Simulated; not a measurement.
# SiH2SF (SMILES F[SiH2][S]) at UHSE06/STO-3G

What is the electronic atomisation energy of SiH2SF at UHSE06/STO-3G? 

Program for the calculation: unnamed code.

61 further runs of the same task are left out: 3 that didn't finish, 58 set aside as unsound or not needed.

### Step 1. The structure to begin with

SiH2SF: 5 atoms, total charge 0, spin state doublet. SMILES: `F[SiH2][S]`. Geometry: relaxed at PBE0-D4/def2-TZVP.

Bond lengths: F1–Si2 1.596 Å, Si2–S3 2.099 Å, Si2–H4 1.482 Å, Si2–H5 1.482 Å. Angles: F1–Si2–S3 114.0°, F1–Si2–H4 107.4°, F1–Si2–H5 107.4°, S3–Si2–H4 107.4°, S3–Si2–H5 107.4°, H4–Si2–H5 113.3°.

### Step 2. A single-point energy at UHSE06/STO-3G

Input file in.yaml:

```yaml
crystal:
  periodic: [false, false, false]
  atoms:
    - {symbol: F, position_ang: [-0.324300, -0.023300, 1.585400]}
    - {symbol: Si, position_ang: [0.086000, -0.081000, 0.044500]}
    - {symbol: S, position_ang: [-1.148000, 1.061300, -1.211000]}
    - {symbol: H, position_ang: [-0.023500, -1.493100, -0.391000]}
    - {symbol: H, position_ang: [1.459700, 0.462600, -0.069300]}
basis:
  gaussian:
    orbitals: STO-3G
magnetization:
  spin_polarized: true
  initial_magnetization: 1
hamiltonian:
  xc: {name: HSE06}
accuracy: high
```

The run is started by

```
$ dft run in.yaml --threads 1 --pin off --max-ram 2610MiB --events-out events.jsonl --progress --plain --runs-dir runs
```

The log of the run:

```text
Warning: RAYON_NUM_THREADS=1 ignored (pool sized by the plan → 1); use --threads N
Functional definition: HSE06
  name "HSE06"
  parameter a = 0.25
  parameter omega = 0.11/bohr
  exchange = pbe_x - a*pbe_x_sr(omega) + a*exact_x_sr(omega)
  correlation = pbe_c
460 factors; integrals over basis functions are off by at most 2.8e-8 eV
61 factors; integrals over basis functions are off by at most 9.4e-10 eV
mean field evaluation 1: about -21199.9228 eV, gradient 1.5e1 eV
mean field evaluation 2: about -21200.1300 eV, gradient 1.5e1 eV
mean field evaluation 4: about -21201.5729 eV, gradient 3.3e-1 eV
mean field evaluation 8: about -21201.5597 eV, gradient 2.6e-3 eV
mean field evaluation 16: about -21201.5597 eV, gradient 2.3e-5 eV
mean field -21201.55968007 eV, -779.1429473094 hartree, gradient 5.6e-8 eV, S^2 0.751238; 2 other end points of the search recorded, 0 dependent functions left out
reference -21201.55968170 eV, -779.1429473692 hartree; 21, 20 occupied and 4, 5 virtual orbitals, 460 factors
Total energy: -21201.55968170 eV, -779.1429473692 hartree
```

It took 3.9 s on 1 thread of Arm Neoverse V2, shared host; peak memory 0.15 GiB.

### Step 3. The F atom, same level

Input file input.yaml:

```yaml
basis:
  gaussian:
    orbitals: STO-3G
crystal:
  periodic: [false, false, false]
  atoms:
    - {symbol: F, position_ang: [0.000000, 0.000000, 0.000000]}
magnetization:
  spin_polarized: true
  initial_magnetization: 1
hamiltonian:
  xc: {name: HSE06}
accuracy: high
```

Run the same way, it converges to -98.19947 Eh (log not shown).

### Step 4. The H atom at the same level

Input file job.yaml:

```yaml
crystal:
  periodic: [false, false, false]
  atoms:
    - {symbol: H, position_ang: [0.000000, 0.000000, 0.000000]}
basis:
  gaussian: {orbitals: STO-3G}
accuracy: high
hamiltonian: {xc: hse06}
magnetization: {spin_polarized: true, initial_magnetization: 1}
```

Run the same way, it converges to -0.46620 Eh (log not shown).

### Step 5. The S atom, same level

Input file in.yaml:

```yaml
crystal:
  periodic: [false, false, false]
  atoms:
    - symbol: S
      position_ang: [0.000000, 0.000000, 0.000000]
basis:
  gaussian:
    orbitals: STO-3G
total_charge: 0
magnetization:
  spin_polarized: true
  initial_magnetization: 2
hamiltonian:
  xc: hse06
accuracy: high
```

Run the same way, it converges to -393.53867 Eh (log not shown).

### Step 6. The Si atom

Input file molecule.yaml:

```yaml
crystal:
  periodic: [false, false, false]
  atoms:
    - {symbol: Si, position_ang: [0.000000, 0.000000, 0.000000]}
basis:
  gaussian:
    orbitals: STO-3G
magnetization:
  spin_polarized: true
  initial_magnetization: 2
accuracy: high
hamiltonian:
  xc: {name: HSE06}
```

Run the same way, it converges to -285.81686 Eh (log not shown).

### Step 7. Outcome

Level: UHSE06/STO-3G.

```
                     quantity          value
       molecule: total energy  -779.14295 Eh
               molecule: ⟨S²⟩          0.751
         F atom: total energy   -98.19947 Eh
                 F atom: ⟨S²⟩          0.750
         H atom: total energy    -0.46620 Eh
                 H atom: ⟨S²⟩          0.750
         S atom: total energy  -393.53867 Eh
                 S atom: ⟨S²⟩          2.000
        Si atom: total energy  -285.81686 Eh
                Si atom: ⟨S²⟩          2.000
electronic atomisation energy      17.838 eV
```

Taking the molecule apart into free atoms costs 17.84 eV (411 kcal/mol), before zero-point energy and without spin-orbit coupling. In a minimal basis such a difference can be off by several eV, whatever the method.
